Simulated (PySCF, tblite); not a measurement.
**C7H6Br radical: geometry, infrared bands and EPR parameters**

Wanted: the infrared bands and EPR parameters of C7H6Br radical (`[CH2]c1ccccc1Br`), by calculation.

The runs use tblite 0.8.0 and PySCF 2.14.0, with density-fitted response routines of our own; the level of theory stands in each step. All values are computed, except where a source is named. Atoms are numbered from 0 throughout.

## (1) Starting geometry

14 atoms, charge 0, multiplicity 2; geometry from: force field or distance geometry start.

Bonds of the start (Å): C0–C1 1.45, C1–C2 1.42, C2–C3 1.39, C3–C4 1.39, C4–C5 1.40, C5–C6 1.39, C6–Br7 1.90, C6–C1 1.41, C0–H8 1.08, C0–H9 1.08, C2–H10 1.09, C3–H11 1.09, C4–H12 1.08, C5–H13 1.09.

## (2) Geometry optimisation with GFN2-xTB

Job settings and geometry (Å):

```
{"job": {"kind": "relax", "xc": "GFN2-xTB", "basis": "xTB"}, "charge": 0, "multiplicity": 2}
C     -2.246800    -0.633800    -0.068700
C     -0.858300    -0.216700    -0.032100
C      0.123800    -1.201300    -0.303200
C      1.476800    -0.882400    -0.293600
C      1.893900     0.399500     0.028900
C      0.944300     1.384200     0.303900
C     -0.417300     1.082300     0.282000
Br    -1.611000     2.504700     0.695000
H     -3.048600     0.065500     0.141300
H     -2.519000    -1.654700    -0.309000
H     -0.186500    -2.217700    -0.551100
H      2.207200    -1.664100    -0.506400
H      2.949600     0.644200     0.048800
H      1.291300     2.389800     0.542100
```

Launch:

```bash
OMP_NUM_THREADS=1 python probes_run.py task.json out
```

One launch serves the whole session: the jobs run in the order shown.

**Question.** This job is followed by: GFN2-xTB harmonic vibrations, gas phase; UKS B3LYP, def2-TZVP-core on Br, pcH-1 on C H, non-relativistic, mean-field spin-orbit, GIAO. What will the session give for the following? strongest single infrared mode (GFN2-xTB); zero-point energy (GFN2-xTB); g(iso) (B3LYP); ⟨S²⟩; largest a(iso) (averaged by class); potential on the surface of density 0.002 e/bohr³, 1st and 99th percentile.

**Answer**, as computed:

```
                                                                  quantity                 value
                                 strongest single infrared mode (GFN2-xTB)  3095 cm⁻¹, 47 km/mol
                                              zero-point energy (GFN2-xTB)         63.9 kcal/mol
                                                            g(iso) (B3LYP)               2.00404
                                                                      ⟨S²⟩    0.782 (exact 0.75)
                                        largest a(iso) (averaged by class)   13C on C0, 57.5 MHz
potential on the surface of density 0.002 e/bohr³, 1st and 99th percentile    -0.52 V and 1.03 V
```

**Reading.** Over 22 steps the energy fell by 0.162 eV; of the close pairs, C0–C1 changed most, 1.450 to 1.374 Å. No mode is imaginary among the 36: a minimum at this level. The strongest single mode, at 3095 cm⁻¹, moves mainly H10. Unscaled tight-binding wavenumbers are off by several per cent, some by more. Its intensities can rank the bands wrongly. C0 carries the largest spin population, 0.74 e. The isotropic g lies 1.7 ppt above the free-electron value. The hyperfine terms hold no scalar relativity, which the heavier nuclei need. The conformer search found further structures of the same energy, which may be mirror or relabelled copies of this one.

Wall time of the runs with 14 atoms in the input: PySCF, 4.1 min. They ran on one thread of Arm Neoverse V1. The hosts were shared with other jobs, which can slow a run.
